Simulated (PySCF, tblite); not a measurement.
# C2HNOSn: diradical character, part 2 of 4

tblite 0.8.0 and PySCF 2.14.0. Atoms count from 0.

## Step 8: Diradical character: BP86/def2-SVP, geometry of multiplicity 3

The job: settings as JSON, then the geometry in Å.

```
{"job": {"kind": "bs", "xc": "BP86", "basis": "def2-SVP", "rks": true, "grid": 1}, "charge": 0, "high_spin_multiplicity": 3}
Sn     0.258338    -1.577195    -0.288717
C     -1.321025     0.050811     0.114680
O     -2.501005    -0.025010     0.074816
N      1.710024    -0.094010     0.122009
C      2.553173     0.702070     0.347841
H     -0.693260     0.947314     0.359322
```

Level: BP86/def2-SVP high-spin, broken-symmetry and restricted single points, gas phase.

Log:

```text
high-spin state, multiplicity 3
final grid: 31160 points
cycle   1  E = -420.9287362742  dE = -2.666e-02  |g| = 2.326e-01  |ddm| = 8.243e-01
cycle   2  E = -420.7642737670  dE =  1.645e-01  |g| = 5.831e-01  |ddm| = 7.902e-01
cycle   3  E = -420.9566381779  dE = -1.924e-01  |g| = 6.365e-02  |ddm| = 5.708e-01
cycle   4  E = -420.9557205105  dE =  9.177e-04  |g| = 6.195e-02  |ddm| = 1.478e-01
cycle   5  E = -420.9582728218  dE = -2.552e-03  |g| = 2.571e-02  |ddm| = 1.308e-01
cycle   6  E = -420.9586786154  dE = -4.058e-04  |g| = 9.490e-03  |ddm| = 3.333e-02
cycle   7  E = -420.9587225821  dE = -4.397e-05  |g| = 2.029e-03  |ddm| = 1.131e-02
cycle   8  E = -420.9587246793  dE = -2.097e-06  |g| = 1.387e-03  |ddm| = 4.548e-03
cycle   9  E = -420.9587261823  dE = -1.503e-06  |g| = 3.546e-04  |ddm| = 2.253e-03
cycle  10  E = -420.9587263818  dE = -1.996e-07  |g| = 8.667e-05  |ddm| = 5.792e-04
cycle  11  E = -420.9587263467  dE =  3.519e-08  |g| = 7.877e-05  |ddm| = 2.241e-04
cycle  12  E = -420.9587263887  dE = -4.205e-08  |g| = 1.085e-05  |ddm| = 9.422e-05
cycle  13  E = -420.9587263504  dE =  3.826e-08  |g| = 5.724e-06  |ddm| = 1.928e-05
cycle  14  E = -420.9587263505  dE = -2.342e-11  |g| = 2.053e-06  |ddm| = 1.163e-05
converged SCF energy = -420.9587263505

broken-symmetry state, M_S = 0, start: spins of the second site flipped
final grid: 31160 points
cycle   1  E = -420.9640605770  dE = -1.231e-02  |g| = 1.254e-01  |ddm| = 1.140e+00
cycle   2  E = -420.3903606127  dE =  5.737e-01  |g| = 8.336e-01  |ddm| = 1.632e+00
cycle   3  E = -420.9747433743  dE = -5.844e-01  |g| = 4.096e-02  |ddm| = 1.620e+00
cycle   4  E = -420.9740050179  dE =  7.384e-04  |g| = 5.954e-02  |ddm| = 9.684e-02
cycle   5  E = -420.9757504820  dE = -1.745e-03  |g| = 6.612e-03  |ddm| = 6.552e-02
cycle   6  E = -420.9757762124  dE = -2.573e-05  |g| = 5.319e-03  |ddm| = 2.412e-02
cycle   7  E = -420.9757927271  dE = -1.651e-05  |g| = 2.921e-03  |ddm| = 7.968e-03
cycle   8  E = -420.9757967985  dE = -4.071e-06  |g| = 1.253e-03  |ddm| = 3.502e-03
cycle   9  E = -420.9757975399  dE = -7.414e-07  |g| = 3.352e-04  |ddm| = 1.443e-03
cycle  10  E = -420.9757976201  dE = -8.024e-08  |g| = 1.219e-04  |ddm| = 7.139e-04
cycle  11  E = -420.9757976364  dE = -1.623e-08  |g| = 2.925e-05  |ddm| = 4.029e-04
cycle  12  E = -420.9757976416  dE = -5.276e-09  |g| = 1.980e-05  |ddm| = 3.591e-04
converged SCF energy = -420.9757976416

<S^2> high spin = 2.0027, broken symmetry = 0.0000
E(HS) - E(BS) = 3746.72 cm-1
J_noodleman = -3746.72 cm-1
J_unprojected = -1873.36 cm-1
J_yamaguchi = -1870.90 cm-1

restricted closed-shell singlet
final grid: 31160 points
cycle   1  E = -420.3360291067  dE =  6.261e-01  |g| = 1.243e+00  |ddm| = 2.312e+00
cycle   2  E = -416.9968104795  dE =  3.339e+00  |g| = 3.353e+00  |ddm| = 4.240e+00
cycle   3  E = -420.6102147214  dE = -3.613e+00  |g| = 1.246e+00  |ddm| = 3.314e+00
cycle   4  E = -418.9177998926  dE =  1.692e+00  |g| = 1.865e+00  |ddm| = 2.406e+00
cycle   5  E = -420.8550142613  dE = -1.937e+00  |g| = 6.507e-01  |ddm| = 2.411e+00
cycle   6  E = -420.9561443729  dE = -1.011e-01  |g| = 2.931e-01  |ddm| = 7.336e-01
cycle   7  E = -420.9609541366  dE = -4.810e-03  |g| = 2.170e-01  |ddm| = 4.593e-01
cycle   8  E = -420.9756322421  dE = -1.468e-02  |g| = 2.506e-02  |ddm| = 2.675e-01
cycle   9  E = -420.9757732848  dE = -1.410e-04  |g| = 7.846e-03  |ddm| = 3.988e-02
cycle  10  E = -420.9757959840  dE = -2.270e-05  |g| = 2.128e-03  |ddm| = 1.343e-02
cycle  11  E = -420.9757974617  dE = -1.478e-06  |g| = 5.852e-04  |ddm| = 3.057e-03
cycle  12  E = -420.9757976033  dE = -1.417e-07  |g| = 1.550e-04  |ddm| = 1.315e-03
cycle  13  E = -420.9757976119  dE = -8.596e-09  |g| = 2.429e-05  |ddm| = 2.463e-04
converged SCF energy = -420.9757976119
```

Wall time 20 s (1 thread of Arm Neoverse N1, shared host); peak memory 0.35 GiB.

The broken-symmetry state collapsed to a closed shell, so its J has no meaning.

From this job:

```csv
quantity,value
closed shell less high spin,-10.7 kcal/mol
```

## Step 9: Diradical character: LC-wPBE/def2-SVP, geometry of multiplicity 3

The job: settings as JSON, then the geometry in Å.

```
{"job": {"kind": "bs", "xc": "LC-wPBE", "basis": "def2-SVP", "rks": true, "grid": 1}, "charge": 0, "high_spin_multiplicity": 3}
Sn     0.258338    -1.577195    -0.288717
C     -1.321025     0.050811     0.114680
O     -2.501005    -0.025010     0.074816
N      1.710024    -0.094010     0.122009
C      2.553173     0.702070     0.347841
H     -0.693260     0.947314     0.359322
```

Level: LC-wPBE/def2-SVP high-spin, broken-symmetry and restricted single points, gas phase.

Log:

```text
high-spin state, multiplicity 3
final grid: 31160 points
cycle   1  E = -420.6942108176  dE = -2.604e-02  |g| = 6.625e-02  |ddm| = 3.499e-01
cycle   2  E = -420.6955955391  dE = -1.385e-03  |g| = 5.853e-02  |ddm| = 1.240e-01
cycle   3  E = -420.6970365391  dE = -1.441e-03  |g| = 1.946e-02  |ddm| = 4.659e-02
cycle   4  E = -420.6973471799  dE = -3.106e-04  |g| = 8.454e-03  |ddm| = 2.584e-02
cycle   5  E = -420.6975065817  dE = -1.594e-04  |g| = 4.169e-03  |ddm| = 2.399e-02
cycle   6  E = -420.6975757009  dE = -6.912e-05  |g| = 3.557e-03  |ddm| = 1.585e-02
cycle   7  E = -420.6976219756  dE = -4.627e-05  |g| = 1.588e-03  |ddm| = 1.614e-02
cycle   8  E = -420.6976398725  dE = -1.790e-05  |g| = 1.002e-03  |ddm| = 1.092e-02
cycle   9  E = -420.6976483907  dE = -8.518e-06  |g| = 6.947e-04  |ddm| = 7.881e-03
cycle  10  E = -420.6976534826  dE = -5.092e-06  |g| = 3.463e-04  |ddm| = 8.006e-03
cycle  11  E = -420.6976548425  dE = -1.360e-06  |g| = 1.384e-04  |ddm| = 4.638e-03
cycle  12  E = -420.6976550360  dE = -1.936e-07  |g| = 6.196e-05  |ddm| = 1.322e-03
cycle  13  E = -420.6976549537  dE =  8.233e-08  |g| = 4.322e-05  |ddm| = 4.105e-04
cycle  14  E = -420.6976550080  dE = -5.428e-08  |g| = 2.328e-05  |ddm| = 1.568e-04
cycle  15  E = -420.6976550094  dE = -1.452e-09  |g| = 1.119e-05  |ddm| = 1.318e-04
converged SCF energy = -420.6976550094

broken-symmetry state, M_S = 0, start: spins of the second site flipped
final grid: 31160 points
cycle   1  E = -420.6918491189  dE = -5.248e-03  |g| = 2.390e-02  |ddm| = 1.338e-01
cycle   2  E = -420.6928803047  dE = -1.031e-03  |g| = 1.132e-02  |ddm| = 6.219e-02
cycle   3  E = -420.6931651458  dE = -2.848e-04  |g| = 9.692e-03  |ddm| = 4.817e-02
cycle   4  E = -420.6932157140  dE = -5.057e-05  |g| = 1.983e-03  |ddm| = 1.087e-02
cycle   5  E = -420.6932288950  dE = -1.318e-05  |g| = 1.278e-03  |ddm| = 7.642e-03
cycle   6  E = -420.6932368014  dE = -7.906e-06  |g| = 1.012e-03  |ddm| = 5.220e-03
cycle   7  E = -420.6932418155  dE = -5.014e-06  |g| = 1.010e-03  |ddm| = 3.199e-03
cycle   8  E = -420.6932416085  dE =  2.071e-07  |g| = 1.008e-03  |ddm| = 1.272e-04
cycle   9  E = -420.6932264386  dE =  1.517e-05  |g| = 6.645e-04  |ddm| = 1.288e-02
cycle  10  E = -420.6932216511  dE =  4.787e-06  |g| = 3.481e-04  |ddm| = 1.016e-02
cycle  11  E = -420.6932213482  dE =  3.029e-07  |g| = 1.730e-04  |ddm| = 4.236e-03
cycle  12  E = -420.6932214669  dE = -1.186e-07  |g| = 1.110e-04  |ddm| = 1.268e-03
cycle  13  E = -420.6932215002  dE = -3.329e-08  |g| = 8.806e-05  |ddm| = 4.683e-04
cycle  14  E = -420.6932215152  dE = -1.502e-08  |g| = 3.231e-05  |ddm| = 2.849e-04
cycle  15  E = -420.6932215680  dE = -5.284e-08  |g| = 2.157e-05  |ddm| = 1.705e-04
cycle  16  E = -420.6932215696  dE = -1.539e-09  |g| = 1.439e-05  |ddm| = 9.155e-05
converged SCF energy = -420.6932215696

<S^2> high spin = 2.0188, broken symmetry = 1.0322
E(HS) - E(BS) = -973.03 cm-1
J_noodleman = 973.03 cm-1
J_unprojected = 486.51 cm-1
J_yamaguchi = 986.30 cm-1

restricted closed-shell singlet
final grid: 31160 points
cycle   1  E = -420.7134105030  dE = -1.368e-02  |g| = 2.409e-01  |ddm| = 6.516e-01
cycle   2  E = -420.7138921535  dE = -4.817e-04  |g| = 2.493e-01  |ddm| = 3.898e-01
cycle   3  E = -420.7252999790  dE = -1.141e-02  |g| = 4.126e-02  |ddm| = 1.832e-01
cycle   4  E = -420.7256738200  dE = -3.738e-04  |g| = 4.997e-03  |ddm| = 3.419e-02
cycle   5  E = -420.7256921284  dE = -1.831e-05  |g| = 3.029e-03  |ddm| = 1.827e-02
cycle   6  E = -420.7256949884  dE = -2.860e-06  |g| = 8.804e-04  |ddm| = 4.016e-03
cycle   7  E = -420.7256954467  dE = -4.583e-07  |g| = 1.607e-04  |ddm| = 2.670e-03
cycle   8  E = -420.7256954819  dE = -3.517e-08  |g| = 5.049e-05  |ddm| = 6.702e-04
cycle   9  E = -420.7256954852  dE = -3.350e-09  |g| = 1.380e-05  |ddm| = 1.824e-04
converged SCF energy = -420.7256954852
```

Run time: 25 s. Hardware: 1 thread of Arm Neoverse N1, shared host; peak memory 0.38 GiB.

J and the spin gap of this run are not to be taken as properties: a closed-shell solution lies below the broken-symmetry one.

In short:

```csv
quantity,value
closed shell less high spin,-17.6 kcal/mol
```

## Step 10: Diradical character: CASSCF and SC-NEVPT2/def2-SVP (4,4), geometry of multiplicity 3

The job: settings as JSON, then the geometry in Å.

```
{"job": {"kind": "cas", "basis": "def2-SVP", "active": "natural", "max": 4, "thr": 0.006, "orbitals": "low", "fc": false}, "charge": 0, "high_spin_multiplicity": 3}
Sn     0.258338    -1.577195    -0.288717
C     -1.321025     0.050811     0.114680
O     -2.501005    -0.025010     0.074816
N      1.710024    -0.094010     0.122009
C      2.553173     0.702070     0.347841
H     -0.693260     0.947314     0.359322
```

Method: CASSCF and SC-NEVPT2/def2-SVP spin states, gas phase.

Log:

```text
start orbitals: natural orbitals of the high-spin HF determinant (converged)
active space: 4 electrons in 4 orbitals, 23 closed; orbitals optimised for multiplicities 1
macro   0  E = -418.7557161343  dE =  0.000e+00  |g| = 3.441e-01
macro   1  E = -418.7795663894  dE = -2.385e-02  |g| = 1.273e-01
macro   2  E = -418.7862671081  dE = -6.701e-03  |g| = 9.905e-02
macro   3  E = -418.7897911342  dE = -3.524e-03  |g| = 7.441e-02
macro   4  E = -418.7915531306  dE = -1.762e-03  |g| = 5.892e-02
macro   5  E = -418.7923855212  dE = -8.324e-04  |g| = 3.072e-02
macro   6  E = -418.7925146689  dE = -1.291e-04  |g| = 1.404e-02
macro   7  E = -418.7925504673  dE = -3.580e-05  |g| = 9.255e-03
macro   8  E = -418.7925635929  dE = -1.313e-05  |g| = 5.243e-03
macro   9  E = -418.7925671015  dE = -3.509e-06  |g| = 2.924e-03
macro  10  E = -418.7925681198  dE = -1.018e-06  |g| = 1.679e-03
macro  11  E = -418.7925684336  dE = -3.138e-07  |g| = 8.939e-04
macro  12  E = -418.7925685143  dE = -8.067e-08  |g| = 5.881e-04
macro  13  E = -418.7925685541  dE = -3.984e-08  |g| = 2.663e-04
CASSCF converged, mean energy = -418.7925685541
2S+1 = 3  root 0  E(CAS) = -418.66025556  E(NEVPT2) = -419.34480114  occupations 1.960 1.003 1.000 0.037
2S+1 = 3  root 1  E(CAS) = -418.47118941  E(NEVPT2) = -419.22094182  occupations 1.824 1.051 1.000 0.124
2S+1 = 1  root 0  E(CAS) = -418.79256855  E(NEVPT2) = -419.44001510  occupations 1.970 1.935 0.058 0.037
2S+1 = 1  root 1  E(CAS) = -418.56525797  E(NEVPT2) = -419.31557832  occupations 1.971 1.001 1.000 0.028
2S+1 = 1  root 2  E(CAS) = -418.38046548  E(NEVPT2) = -419.13749064  occupations 1.705 1.115 1.000 0.181
D(spin-spin) = -0.2031 cm-1, E/D = 0.087
```

It took 6.3 s on 1 thread of Arm Neoverse N1, shared host; peak memory 0.38 GiB.

J and the spin gap of this run are not to be taken as properties: the orbitals were optimised for multiplicity 1 alone, so the other state lies too high.

## Step 11: Diradical character: CASSCF and SC-NEVPT2/def2-SV(P) (2,2), geometry of multiplicity 3

The job: settings as JSON, then the geometry in Å.

```
{"job": {"kind": "cas", "basis": "def2-SV(P)", "active": "natural", "max": 8, "x2c": false, "fc": false}, "charge": 0, "high_spin_multiplicity": 3}
Sn     0.258338    -1.577195    -0.288717
C     -1.321025     0.050811     0.114680
O     -2.501005    -0.025010     0.074816
N      1.710024    -0.094010     0.122009
C      2.553173     0.702070     0.347841
H     -0.693260     0.947314     0.359322
```

With the program's defaults for keys left out, this is: CASSCF and SC-NEVPT2/def2-SV(P) spin states, gas phase.

Log:

```text
start orbitals: natural orbitals of the high-spin HF determinant (converged)
active space: 2 electrons in 2 orbitals, 24 closed; orbitals optimised for multiplicities 3 1
macro   0  E = -418.7205096715  dE =  0.000e+00  |g| = 2.851e-01
macro   1  E = -418.7309921274  dE = -1.048e-02  |g| = 1.481e-01
macro   2  E = -418.7336647787  dE = -2.673e-03  |g| = 5.031e-02
macro   3  E = -418.7344280511  dE = -7.633e-04  |g| = 4.719e-02
macro   4  E = -418.7347550356  dE = -3.270e-04  |g| = 2.321e-02
macro   5  E = -418.7351161645  dE = -3.611e-04  |g| = 2.110e-02
macro   6  E = -418.7356642723  dE = -5.481e-04  |g| = 3.432e-02
macro   7  E = -418.7361178947  dE = -4.536e-04  |g| = 3.182e-02
macro   8  E = -418.7362623113  dE = -1.444e-04  |g| = 1.336e-02
macro   9  E = -418.7362983960  dE = -3.608e-05  |g| = 3.685e-03
macro  10  E = -418.7363004550  dE = -2.059e-06  |g| = 1.391e-03
macro  11  E = -418.7363008900  dE = -4.349e-07  |g| = 4.851e-04
macro  12  E = -418.7363009543  dE = -6.431e-08  |g| = 2.759e-04
CASSCF converged, mean energy = -418.7363009543
2S+1 = 3  root 0  E(CAS) = -418.71383215  E(NEVPT2) = -419.39579159  occupations 1.000 1.000
2S+1 = 1  root 0  E(CAS) = -418.75876976  E(NEVPT2) = -419.43275093  occupations 1.964 0.036
2S+1 = 1  root 1  E(CAS) = -418.65398204  E(NEVPT2) = -419.36898488  occupations 1.000 1.000
2S+1 = 1  root 2  E(CAS) = -418.53423238  E(NEVPT2) = -419.26082247  occupations 1.964 0.036
D(spin-spin) = 0.0979 cm-1, E/D = 0.230
```

It took 5.5 s on 1 thread of Arm Neoverse N1, shared host; peak memory 0.38 GiB.

From this job:

```csv
quantity,value
low less high spin (NEVPT2),-23.2 kcal/mol
diradical index y0,0.04
```

## Step 12: Diradical character: HF/def2-SVP, other SCF options, geometry of multiplicity 3

The job: settings as JSON, then the geometry in Å.

```
{"job": {"kind": "bs", "xc": "HF", "basis": "def2-SVP", "rks": true, "grid": 1, "scf": {"max_cycle": 53}}, "charge": 0, "high_spin_multiplicity": 3}
Sn     0.136712    -0.834652    -0.152789
C     -0.699086     0.026889     0.060689
O     -1.323532    -0.013235     0.039593
N      0.904945    -0.049750     0.064567
C      1.351139     0.371535     0.184077
H     -0.366873     0.501319     0.190153
```

Method: HF/def2-SVP high-spin, broken-symmetry and restricted single points, gas phase.

Log:

```text
high-spin state, multiplicity 3
final grid: 31160 points
cycle   1  E = -408.8431693250  dE = -6.639e+00  |g| = 1.641e+00  |ddm| = 1.516e+01
cycle   2  E = -409.4722307397  dE = -6.291e-01  |g| = 1.106e+00  |ddm| = 1.525e+01
cycle   3  E = -409.8339549548  dE = -3.617e-01  |g| = 1.043e-01  |ddm| = 5.166e+00
cycle   4  E = -409.8414992368  dE = -7.544e-03  |g| = 3.991e-02  |ddm| = 6.099e-01
cycle   5  E = -409.8430240934  dE = -1.525e-03  |g| = 1.718e-02  |ddm| = 2.661e-01
cycle   6  E = -409.8436634043  dE = -6.393e-04  |g| = 7.374e-03  |ddm| = 2.226e-01
cycle   7  E = -409.8438605287  dE = -1.971e-04  |g| = 4.146e-03  |ddm| = 1.727e-01
cycle   8  E = -409.8439374869  dE = -7.696e-05  |g| = 1.929e-03  |ddm| = 1.470e-01
cycle   9  E = -409.8439605286  dE = -2.304e-05  |g| = 9.448e-04  |ddm| = 9.953e-02
cycle  10  E = -409.8439666934  dE = -6.165e-06  |g| = 4.427e-04  |ddm| = 5.471e-02
cycle  11  E = -409.8439678848  dE = -1.191e-06  |g| = 1.969e-04  |ddm| = 2.166e-02
cycle  12  E = -409.8439681039  dE = -2.191e-07  |g| = 7.958e-05  |ddm| = 1.109e-02
cycle  13  E = -409.8439681215  dE = -1.758e-08  |g| = 3.058e-05  |ddm| = 2.160e-03
cycle  14  E = -409.8439681247  dE = -3.270e-09  |g| = 1.747e-05  |ddm| = 8.486e-04
converged SCF energy = -409.8439681247

broken-symmetry state, M_S = 0, start: spins of the second site flipped
final grid: 31160 points
cycle   1  E = -409.8569769584  dE = -3.673e-02  |g| = 6.624e-02  |ddm| = 7.405e-01
cycle   2  E = -409.8717492237  dE = -1.477e-02  |g| = 4.303e-02  |ddm| = 5.102e-01
cycle   3  E = -409.8827053175  dE = -1.096e-02  |g| = 2.654e-02  |ddm| = 5.802e-01
cycle   4  E = -409.8865622271  dE = -3.857e-03  |g| = 1.907e-02  |ddm| = 3.077e-01
cycle   5  E = -409.8901268331  dE = -3.565e-03  |g| = 1.039e-02  |ddm| = 4.354e-01
cycle   6  E = -409.8914409231  dE = -1.314e-03  |g| = 6.992e-03  |ddm| = 2.856e-01
cycle   7  E = -409.8920610788  dE = -6.202e-04  |g| = 4.280e-03  |ddm| = 2.222e-01
cycle   8  E = -409.8923684829  dE = -3.074e-04  |g| = 2.440e-03  |ddm| = 1.949e-01
cycle   9  E = -409.8924779512  dE = -1.095e-04  |g| = 1.369e-03  |ddm| = 1.416e-01
cycle  10  E = -409.8925057111  dE = -2.776e-05  |g| = 6.112e-04  |ddm| = 8.815e-02
cycle  11  E = -409.8925091911  dE = -3.480e-06  |g| = 2.726e-04  |ddm| = 3.868e-02
cycle  12  E = -409.8925095304  dE = -3.393e-07  |g| = 1.335e-04  |ddm| = 5.140e-03
cycle  13  E = -409.8925096073  dE = -7.690e-08  |g| = 5.447e-05  |ddm| = 2.217e-03
cycle  14  E = -409.8925096176  dE = -1.032e-08  |g| = 1.806e-05  |ddm| = 1.207e-03
cycle  15  E = -409.8925096192  dE = -1.602e-09  |g| = 6.404e-06  |ddm| = 3.202e-04
converged SCF energy = -409.8925096192

<S^2> high spin = 2.0282, broken symmetry = 0.0000
E(HS) - E(BS) = 10653.63 cm-1
J_noodleman = -10653.63 cm-1
J_unprojected = -5326.81 cm-1
J_yamaguchi = -5252.76 cm-1

restricted closed-shell singlet
final grid: 31160 points
cycle   1  E = -409.8915767896  dE = -6.910e-03  |g| = 6.489e-02  |ddm| = 6.766e-01
cycle   2  E = -409.8922412010  dE = -6.644e-04  |g| = 3.776e-02  |ddm| = 2.386e-01
cycle   3  E = -409.8924872099  dE = -2.460e-04  |g| = 6.340e-03  |ddm| = 8.540e-02
cycle   4  E = -409.8925074864  dE = -2.028e-05  |g| = 1.604e-03  |ddm| = 3.784e-02
cycle   5  E = -409.8925090207  dE = -1.534e-06  |g| = 5.910e-04  |ddm| = 7.341e-03
cycle   6  E = -409.8925094755  dE = -4.547e-07  |g| = 2.567e-04  |ddm| = 4.206e-03
cycle   7  E = -409.8925096039  dE = -1.285e-07  |g| = 9.653e-05  |ddm| = 3.021e-03
cycle   8  E = -409.8925096184  dE = -1.445e-08  |g| = 2.938e-05  |ddm| = 1.212e-03
cycle   9  E = -409.8925096196  dE = -1.223e-09  |g| = 1.056e-05  |ddm| = 3.644e-04
converged SCF energy = -409.8925096196
```

Wall time 5.2 s (1 thread of Arm Neoverse N1, shared host); peak memory 0.38 GiB.

**Diagnosis.** The input is at fault (coordinates in angstrom read as bohr), so its values are no properties of the molecule.

[end of part 2 of 4]
